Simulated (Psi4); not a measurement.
# CHClGaNO (SMILES O=C=[N][GaH][Cl]) at HF/aug-cc-pVTZ (density fitting with def2-universal-jkfit, sweep point 11)

Aim: the vertical ionisation energy of CHClGaNO at HF/aug-cc-pVTZ (density fitting with def2-universal-jkfit, sweep point 11), from 2 runs. 

Program for the calculation: Psi4 1.11.

## 1. The structure to begin with

The species is CHClGaNO (6 atoms), meant as a singlet with charge 0. SMILES: `O=C=[N][GaH][Cl]`. The shape is that of a PBE0-D4/def2-TZVP optimisation. This is one conformer, not always the lowest.

Bond lengths: O1–C2 1.163 Å, C2–N3 1.203 Å, N3–Ga4 1.824 Å, Ga4–Cl5 2.132 Å, Ga4–H6 1.540 Å. Angles: O1–C2–N3 176.4°, C2–N3–Ga4 142.4°, N3–Ga4–Cl5 115.2°, N3–Ga4–H6 121.8°, Cl5–Ga4–H6 123.0°.

## 2. A single-point energy at HF/aug-cc-pVTZ (density fitting with def2-universal-jkfit, sweep point 11)

The input, job.in:

```
memory 1.6 GB

molecule geom {
  0 1
  O     -0.700200    -2.626600    -0.696700
  C     -0.691800    -1.486000    -0.467600
  N     -0.756800    -0.304700    -0.247900
  Ga     0.248500     1.124400     0.275700
  Cl     2.297400     0.694600     0.677800
  H     -0.354900     2.534400     0.412700
  symmetry c1
}

set basis aug-cc-pVTZ
set reference rhf
set puream true
set scf_type df
set df_basis_scf def2-universal-jkfit

energy("scf")
```

Run with:

```sh
$ psi4 job.in job.out -n 1
```

job.out:

```text
[...]
  Running in c1 symmetry.
[...]
  Nuclear repulsion =  378.168382856798132
[...]
  Multiplicity = 1
[...]
  Nalpha       = 35
  Nbeta        = 35
[...]
    Number of basis functions: 270
[...]
   @DF-RHF iter   1: -2549.47046924904680   -3.55949e+00   7.95547e-03 ADIIS/DIIS
[...]
   @DF-RHF iter   9: -2550.74125223455894   -1.03449e-07   4.51731e-07 DIIS
[...]
    Orbital Energies [Eh]
    ---------------------
    Doubly Occupied:
       1A   -378.871032     2A   -104.833599     3A    -48.221172
       4A    -42.550654     5A    -42.547492     6A    -42.546622
       7A    -20.611606     8A    -15.581545     9A    -11.402580
      10A    -10.559238    11A     -8.025713    12A     -8.024666
      13A     -8.024504    14A     -6.454548    15A     -4.551303
      16A     -4.545919    17A     -4.544164    18A     -1.468332
      19A     -1.281107    20A     -1.266936    21A     -1.263043
      22A     -1.259373    23A     -1.257984    24A     -1.226479
      25A     -1.080581    26A     -0.762129    27A     -0.712554
      28A     -0.648942    29A     -0.648124    30A     -0.572389
      31A     -0.511699    32A     -0.480682    33A     -0.467318
      34A     -0.450923    35A     -0.448326
[...]
  @DF-RHF Final Energy: -2550.74125223455894
   => Energetics <=
    Nuclear Repulsion Energy =            378.1683828567981323
    One-Electron Energy =               -4302.4130640888024573
    Two-Electron Energy =                1373.5034289974455533
    Total Energy =                      -2550.7412522345589423
[...]
 Multipole Moments:
 ------------------------------------------------------------------------------------
     Multipole            Electronic (a.u.)      Nuclear  (a.u.)        Total (a.u.)
 ------------------------------------------------------------------------------------
 L = 1.  Multiply by 2.5417464519 to convert [e a0] to [Debye]
 Dipole X            :          0.8058788           -1.0890855           -0.2832067
 Dipole Y            :          4.9236560           -3.8438148            1.0798413
 Dipole Z            :          1.1717061           -1.0242108            0.1474953
 Magnitude           :                                                    1.1260631
[...]
```

Wall time 13 s (1 thread of Intel Xeon at 2.60GHz (Ice Lake), shared host); peak memory 0.94 GiB.

## 3. The doublet cation at the same level

The input, calc.in:

```
memory 1600 mb

molecule {
  1 2
  O     -0.700200    -2.626600    -0.696700
  C     -0.691800    -1.486000    -0.467600
  N     -0.756800    -0.304700    -0.247900
  Ga     0.248500     1.124400     0.275700
  Cl     2.297400     0.694600     0.677800
  H     -0.354900     2.534400     0.412700
  symmetry c1
}

set {
  reference uhf
  puream true
  scf_type df
  maxiter 100
  df_basis_scf def2-universal-jkfit
}

E, wfn = energy('hf/aug-cc-pVTZ', return_wfn=True)
print_variables()
```

Run with:

```sh
$ psi4 -i calc.in -o calc.out -n 1
```

calc.out:

```text
[...]
  Running in c1 symmetry.
[...]
  Nuclear repulsion =  378.168382856798132
[...]
  Multiplicity = 2
[...]
  Nalpha       = 35
  Nbeta        = 34
[...]
    Number of basis functions: 270
[...]
   @DF-UHF iter   1: -2548.98389013606675   -3.07291e+00   8.07505e-03 DIIS/ADIIS
[...]
   @DF-UHF iter  13: -2550.34182757647068   -2.90814e-07   6.42369e-07 DIIS
[...]
   @S^2 Observed:                7.614242410E-01
[...]
    Orbital Energies [Eh]
    ---------------------
    Alpha Occupied:
       1A   -379.087295     2A   -105.220319     3A    -48.437971
       4A    -42.766918     5A    -42.764858     6A    -42.762920
       7A    -20.767216     8A    -15.754772     9A    -11.562878
      10A    -10.942533    11A     -8.427585    12A     -8.403698
      13A     -8.402621    14A     -6.670709    15A     -4.765938
      16A     -4.763772    17A     -4.758801    18A     -1.618638
      19A     -1.510074    20A     -1.485847    21A     -1.479583
      22A     -1.473372    23A     -1.473027    24A     -1.447170
      25A     -1.403670    26A     -0.943634    27A     -0.898254
      28A     -0.883167    29A     -0.848200    30A     -0.820949
      31A     -0.800965    32A     -0.800613    33A     -0.708353
      34A     -0.622292    35A     -0.615228
[...]
  @DF-UHF Final Energy: -2550.34182757647068
   => Energetics <=
    Nuclear Repulsion Energy =            378.1683828567981323
    One-Electron Energy =               -4286.0067935699389636
    Two-Electron Energy =                1357.4965831366705515
    Total Energy =                      -2550.3418275764706777
  UHF NO Occupations:
  HONO-2 :   33  A 1.9994475
  HONO-1 :   34  A 1.9956653
  HONO-0 :   35  A 1.0000000
  LUNO+0 :   36  A 0.0043347
  LUNO+1 :   37  A 0.0005525
[...]
 Multipole Moments:
 ------------------------------------------------------------------------------------
     Multipole            Electronic (a.u.)      Nuclear  (a.u.)        Total (a.u.)
 ------------------------------------------------------------------------------------
 L = 1.  Multiply by 2.5417464519 to convert [e a0] to [Debye]
 Dipole X            :          2.9643944           -1.0890855            1.8753089
 Dipole Y            :          5.4888432           -3.8438148            1.6450285
 Dipole Z            :          1.7979118           -1.0242108            0.7737011
 Magnitude           :                                                    2.6118032
[...]
```

Wall time 17 s (1 thread of Intel Xeon at 2.60GHz (Ice Lake), shared host); peak memory 0.93 GiB.

## 4. Results

At HF/aug-cc-pVTZ (density fitting with def2-universal-jkfit, sweep point 11):

```
                                          quantity           value
                    singlet CHClGaNO: total energy  -2550.74125 Eh
                   singlet CHClGaNO: dipole moment          2.86 D
                     singlet CHClGaNO: HOMO energy       -12.20 eV
                     singlet CHClGaNO: LUMO energy         0.47 eV
                   singlet CHClGaNO: HOMO–LUMO gap        12.66 eV
                      doublet cation: total energy  -2550.34183 Eh
doublet cation: HOMO energy (highest over α and β)       -16.70 eV
 doublet cation: LUMO energy (lowest over α and β)        -9.25 eV
                              doublet cation: ⟨S²⟩           0.761
vertical ionisation energy (to the doublet cation)       10.869 eV
```

**Reading.** Removing an electron at fixed nuclei costs 10.87 eV (1049 kJ/mol). The negative HOMO energy of the first species, 12.20 eV, lies 1.33 eV above that difference.
